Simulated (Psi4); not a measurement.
# UCCSD/def2-SVP run of SiCl3O (SMILES [O][Si](Cl)(Cl)Cl)

What is the energy change on altering one bond length of SiCl3O at UCCSD/def2-SVP? 

The results are computed with Psi4 1.11.

3 further runs of the same task are left out: 1 that didn't finish, 2 set aside as unsound or not needed.

## (1) Starting point

SiCl3O has 5 atoms, charge 0, and is taken as a doublet. SMILES: `[O][Si](Cl)(Cl)Cl`. Geometry: relaxed at PBE0-D4/def2-TZVP.

Bond lengths: O1–Si2 1.645 Å, Si2–Cl3 2.018 Å, Si2–Cl4 2.020 Å, Si2–Cl5 2.018 Å. Angles: O1–Si2–Cl3 111.8°, O1–Si2–Cl4 100.7°, O1–Si2–Cl5 111.8°, Cl3–Si2–Cl4 111.9°, Cl3–Si2–Cl5 108.6°, Cl4–Si2–Cl5 111.9°.

## (2) The energy at UCCSD/def2-SVP

File input.in:

```
memory 2.2 GB

molecule molecule1 {
  0 2
  O      0.815000    -1.070800     1.039300
  Si     0.038600    -0.018800     0.041000
  Cl    -1.536500     0.855600     0.950500
  Cl    -0.542800    -1.265500    -1.438700
  Cl     1.275600     1.425900    -0.633600
  units angstrom
  symmetry c1
}

set globals {
  reference uhf
  puream true
  e_convergence 1e-09
  d_convergence 1e-08
  scf_type pk
  num_frozen_docc 21
  maxiter 100
}

E, wfn = energy("ccsd/def2-SVP", return_wfn=True)
```

Run with:

```sh
psi4 -n 1 input.in input.out
```

input.out, cut to the lines that bear on the results:

```text
[...]
  Running in c1 symmetry.
[...]
  Nuclear repulsion =  433.997072395605301
[...]
  Multiplicity = 2
[...]
  Nalpha       = 37
  Nbeta        = 36
[...]
    Number of basis functions: 86
[...]
   @UHF iter   1: -1741.41567863043997   -8.46895e-02   7.82867e-03 DIIS/ADIIS
[...]
   @UHF iter  22: -1741.84849664852322   -4.21096e-10   8.89683e-09 DIIS
[...]
   @S^2 Observed:                7.554646870E-01
[...]
    Orbital Energies [Eh]
    ---------------------
    Alpha Occupied:
       1A   -104.825394     2A   -104.825353     3A   -104.824072
       4A    -68.920019     5A    -20.655892     6A    -10.590441
       7A    -10.590417     8A    -10.589123     9A     -8.064928
      10A     -8.064904    11A     -8.064005    12A     -8.062281
      13A     -8.062256    14A     -8.062099    15A     -8.062075
      16A     -8.061131    17A     -8.060698    18A     -6.278748
      19A     -4.390680    20A     -4.390143    21A     -4.389927
      22A     -1.396039    23A     -1.162164    24A     -1.124383
      25A     -1.122192    26A     -0.737878    27A     -0.708503
      28A     -0.637224    29A     -0.635989    30A     -0.583840
      31A     -0.563981    32A     -0.522217    33A     -0.517350
      34A     -0.515427    35A     -0.491203    36A     -0.487857
[...]
  @UHF Final Energy: -1741.84849664852322
   => Energetics <=
    Nuclear Repulsion Energy =            433.9970723956053007
    One-Electron Energy =               -3273.6484856430633954
    Two-Electron Energy =                1097.8029165989348712
    Total Energy =                      -1741.8484966485232235
  UHF NO Occupations:
  HONO-2 :   35  A 1.9994604
  HONO-1 :   36  A 1.9985700
[...]
 Multipole Moments:
 ------------------------------------------------------------------------------------
     Multipole            Electronic (a.u.)      Nuclear  (a.u.)        Total (a.u.)
 ------------------------------------------------------------------------------------
 L = 1.  Multiply by 2.5417464519 to convert [e a0] to [Debye]
 Dipole X            :         -0.5887676            0.4849472           -0.1038204
 Dipole Y            :          0.8570344           -0.6090961            0.2479383
 Dipole Z            :         -0.7360440            0.6408376           -0.0952064
 Magnitude           :                                                    0.2851601
[...]
      * MP2 total energy                      = -1742.466575309248128
[...]
      * CCSD total energy                     = -1742.514653396251333
[...]
```

Wall time 90 s (1 thread of AMD EPYC 7R43 (Zen 3), shared host); peak memory 0.47 GiB.

## (3) The distorted shape

File cl3osi.xyz:

```xyz
5
Cl3OSi
O     -0.174576    -2.226532     1.578967
Si    -0.950976    -1.174532     0.580667
Cl    -2.526076    -0.300132     1.490167
Cl    -1.532376    -2.421232    -0.899033
Cl     1.275600     1.425900    -0.633600
```

File run.py:

```python
import psi4

psi4.set_memory('2200 MB')
psi4.set_num_threads(1)
psi4.core.set_output_file('run.log', False)

with open('cl3osi.xyz') as f:
    atoms = ''.join(f.readlines()[2:])
geom = psi4.geometry('0 2\n' + atoms + 'symmetry c1')

options = {'basis': 'def2-SVP', 'reference': 'uhf', 'puream': True, 'e_convergence': 1e-09, 'd_convergence': 1e-08, 'scf_type': 'pk', 'num_frozen_docc': 21, 'maxiter': 100}
psi4.set_options(options)

E = psi4.energy("ccsd")
print(f'total energy {E:.8f} hartree = {E * 27.211386:.5f} eV')
```

Run with:

```sh
python run.py
```

run.log, cut to the lines that bear on the results:

```text
[...]
  Running in c1 symmetry.
[...]
  Nuclear repulsion =  370.894283541176662
[...]
  Multiplicity = 2
[...]
  Nalpha       = 37
  Nbeta        = 36
[...]
    Number of basis functions: 86
[...]
   @UHF iter   1: -1741.43711780018043   -7.43143e-01   7.71922e-03 ADIIS/DIIS
[...]
   @UHF iter  73: -1741.67895160902049   -1.25056e-11   9.09059e-09 DIIS
[...]
   @S^2 Observed:                7.556447848E-01
[...]
  @UHF Final Energy: -1741.67895160902049
   => Energetics <=
    Nuclear Repulsion Energy =            370.8942835411766623
    One-Electron Energy =               -3148.0794305841150162
    Two-Electron Energy =                1035.5061954339178101
    Total Energy =                      -1741.6789516090204870
  UHF NO Occupations:
  HONO-2 :   35  A 1.9999097
  HONO-1 :   36  A 1.9972825
[...]
 Multipole Moments:
 ------------------------------------------------------------------------------------
     Multipole            Electronic (a.u.)      Nuclear  (a.u.)        Total (a.u.)
 ------------------------------------------------------------------------------------
 L = 1.  Multiply by 2.5417464519 to convert [e a0] to [Debye]
 Dipole X            :         -0.3974573            0.2112045           -0.1862527
 Dipole Y            :          2.5682419           -0.9288019            1.6394401
 Dipole Z            :         -1.8980946            0.7901237           -1.1079709
 Magnitude           :                                                    1.9874741
[...]
      * MP2 total energy                      = -1742.347232659535848
[...]
      * CCSD total energy                     = -1742.384760610565536
```

On the terminal:

```text
total energy -1742.38476061 hartree = -47412.70428 eV
```

Wall time 2.2 min (1 thread of AMD EPYC 7R43 (Zen 3), shared host); peak memory 0.46 GiB.

## (4) Summary of results

Level: UCCSD/def2-SVP, 21 core orbitals frozen.

```
                                                                   quantity           value
                                                  first shape: total energy  -1742.51465 Eh
    first shape: HOMO energy (Hartree–Fock orbitals) (highest over α and β)       -12.96 eV
     first shape: LUMO energy (Hartree–Fock orbitals) (lowest over α and β)         0.68 eV
                  first shape: correlation energy (21 core orbitals frozen)      -666.2 mEh
                             first shape: ⟨S²⟩ of the reference determinant           0.755
                                                 first shape: T1 diagnostic           0.019
                                              distorted shape: total energy  -1742.38476 Eh
distorted shape: HOMO energy (Hartree–Fock orbitals) (highest over α and β)       -11.31 eV
 distorted shape: LUMO energy (Hartree–Fock orbitals) (lowest over α and β)        -1.65 eV
              distorted shape: correlation energy (21 core orbitals frozen)      -705.8 mEh
                         distorted shape: ⟨S²⟩ of the reference determinant           0.756
                                             distorted shape: T1 diagnostic           0.034
        energy change with the Si2–Cl5 bond stretched from 2.018 to 3.632 Å        3.535 eV
```

**Reading.** With the Si2–Cl5 bond stretched from 2.018 to 3.632 Å the energy rises by 3.53 eV (341 kJ/mol). The first shape isn't relaxed at this level, so the change isn't measured from a minimum.
